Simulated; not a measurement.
# B3LYP/6-31G(d) (Cartesian functions) run of CH5GaO2 (SMILES [CH3][Ga]([OH])[OH])

What is the vertical singlet–triplet gap of CH5GaO2 at B3LYP/6-31G* (Cartesian functions)? 

The calculation is run with an electronic-structure code.

80 further runs of the same task are left out: 3 that didn't finish, 77 set aside as unsound or not needed. Runs told in other sessions of the task aren't counted.

**1. The molecule**

The species is CH5GaO2 (9 atoms), meant as a singlet with charge 0. SMILES: `[CH3][Ga]([OH])[OH]`. Geometry: relaxed at PBE0-D4/def2-TZVP. This is one conformer, not always the lowest.

Bond lengths: C1–Ga2 1.941 Å, Ga2–O3 1.791 Å, Ga2–O4 1.791 Å, C1–H5 1.090 Å, C1–H6 1.091 Å, C1–H7 1.091 Å, O3–H8 0.959 Å, O4–H9 0.959 Å. Some angles: C1–Ga2–O3 121.3°, C1–Ga2–O4 121.2°, O3–Ga2–O4 117.5°, Ga2–C1–H5 110.5°, Ga2–C1–H6 109.9°, Ga2–C1–H7 110.2°, Ga2–O3–H8 115.4°, Ga2–O4–H9 115.3°, H5–C1–H6 108.9°, H5–C1–H7 109.4°.

**2. The energy at B3LYP/6-31G(d) (Cartesian functions)**

Contents of run.yaml:

```yaml
crystal:
  periodic: [false, false, false]
  atoms:
    - {symbol: C, position_ang: [0.139500, 0.740600, -1.385600]}
    - {symbol: Ga, position_ang: [-0.022300, -0.180400, 0.314900]}
    - {symbol: O, position_ang: [0.237900, -1.947500, 0.443200]}
    - {symbol: O, position_ang: [-0.435700, 0.706800, 1.814800]}
    - {symbol: H, position_ang: [0.259800, 0.024500, -2.197900]}
    - {symbol: H, position_ang: [1.005300, 1.404900, -1.368100]}
    - {symbol: H, position_ang: [-0.746600, 1.349900, -1.568800]}
    - {symbol: H, position_ang: [0.141200, -2.314500, 1.323600]}
    - {symbol: H, position_ang: [-0.490700, 0.169600, 2.607000]}
basis:
  gaussian: {orbitals: "6-31G*"}
hamiltonian: {xc: {name: B3LYP}}
accuracy: high
output: {orbitals: {seedname: orbitals}}
```

Launch:

```bash
$ dft run run.yaml --threads 1 --pin off --max-ram 3480MiB --events-out events.jsonl --progress --plain --runs-dir runs
```

The log of the run:

```text
Warning: RAYON_NUM_THREADS=1 ignored (pool sized by the plan → 1); use --threads N
Functional definition: B3LYP
  name "B3LYP"
  parameter a0 = 0.2
  parameter ax = 0.72
  parameter ac = 0.81
  exchange = (1 - a0 - ax)*slater_x + ax*b88_x + a0*exact_x
  correlation = (1 - ac)*vwn_rpa_c + ac*lyp_c
1905 factors; integrals over basis functions are off by at most 4.7e-9 eV
mean field evaluation 1: about -57572.0076 eV, gradient 8.7e1 eV
mean field evaluation 2: about -57544.4843 eV, gradient 1.5e2 eV
mean field evaluation 4: about -57585.6722 eV, gradient 6.5e0 eV
mean field evaluation 8: about -57585.8805 eV, gradient 4.9e-1 eV
mean field evaluation 16: about -57585.8808 eV, gradient 1.6e-5 eV
mean field -57585.88081904 eV, -2116.2420869878 hartree, gradient 4.5e-8 eV, S^2 0.000000; 0 other end points of the search recorded, 0 dependent functions left out
reference -57585.88086253 eV, -2116.2420885860 hartree; 29, 29 occupied and 61, 61 virtual orbitals, 1905 factors
Total energy: -57585.88086253 eV, -2116.2420885860 hartree
```

Wall time 9.3 s (1 thread of Arm Neoverse V2, shared host); peak memory 0.32 GiB.

**3. The triplet**

Contents of input.yaml:

```yaml
crystal:
  periodic: [false, false, false]
  atoms:
    - {symbol: C, position_ang: [0.139500, 0.740600, -1.385600]}
    - {symbol: Ga, position_ang: [-0.022300, -0.180400, 0.314900]}
    - {symbol: O, position_ang: [0.237900, -1.947500, 0.443200]}
    - {symbol: O, position_ang: [-0.435700, 0.706800, 1.814800]}
    - {symbol: H, position_ang: [0.259800, 0.024500, -2.197900]}
    - {symbol: H, position_ang: [1.005300, 1.404900, -1.368100]}
    - {symbol: H, position_ang: [-0.746600, 1.349900, -1.568800]}
    - {symbol: H, position_ang: [0.141200, -2.314500, 1.323600]}
    - {symbol: H, position_ang: [-0.490700, 0.169600, 2.607000]}
basis:
  gaussian:
    orbitals: "6-31G*"
magnetization:
  spin_polarized: true
  initial_magnetization: 2
hamiltonian:
  xc: {name: B3LYP}
accuracy: high
output:
  orbitals: {seedname: orbitals}
```

Launch:

```bash
$ dft run input.yaml --threads 1 --pin off --max-ram 3480MiB --events-out events.jsonl --progress --plain --runs-dir runs
```

The log of the run:

```text
Warning: RAYON_NUM_THREADS=1 ignored (pool sized by the plan → 1); use --threads N
Functional definition: B3LYP
  name "B3LYP"
  parameter a0 = 0.2
  parameter ax = 0.72
  parameter ac = 0.81
  exchange = (1 - a0 - ax)*slater_x + ax*b88_x + a0*exact_x
  correlation = (1 - ac)*vwn_rpa_c + ac*lyp_c
1907 factors; integrals over basis functions are off by at most 4.6e-9 eV
mean field evaluation 1: about -57566.4662 eV, gradient 5.9e1 eV
mean field evaluation 2: about -57512.3156 eV, gradient 1.2e2 eV
mean field evaluation 4: about -57576.0019 eV, gradient 2.6e1 eV
mean field evaluation 8: about -57579.7623 eV, gradient 2.3e0 eV
mean field evaluation 16: about -57579.9105 eV, gradient 1.4e-2 eV
mean field evaluation 32: about -57579.9105 eV, gradient 4.1e-5 eV
mean field evaluation 64: about -57579.8364 eV, gradient 4.7e-1 eV
mean field -57579.91053355 eV, -2116.0226830429 hartree, gradient 2.9e-8 eV, S^2 2.016707; 8 other end points of the search recorded, 0 dependent functions left out
reference -57579.91057674 eV, -2116.0226846302 hartree; 30, 28 occupied and 60, 62 virtual orbitals, 1907 factors
Total energy: -57579.91057674 eV, -2116.0226846302 hartree
```

It took 48 s on 1 thread of Arm Neoverse V2, shared host; peak memory 0.48 GiB.

**4. Summary of results**

At B3LYP/6-31G* (Cartesian functions):

```
                                        quantity           value
                           singlet: total energy  -2116.24209 Eh
                            singlet: HOMO energy        -7.87 eV
                            singlet: LUMO energy        -0.48 eV
                          singlet: HOMO–LUMO gap         7.38 eV
                           triplet: total energy  -2116.02268 Eh
     triplet: HOMO energy (highest over α and β)        -2.54 eV
                                   triplet: ⟨S²⟩           2.017
vertical energy of the triplet above the singlet        5.970 eV
```

In words: At this shape the triplet lies 5.97 eV (138 kcal/mol) above the singlet.
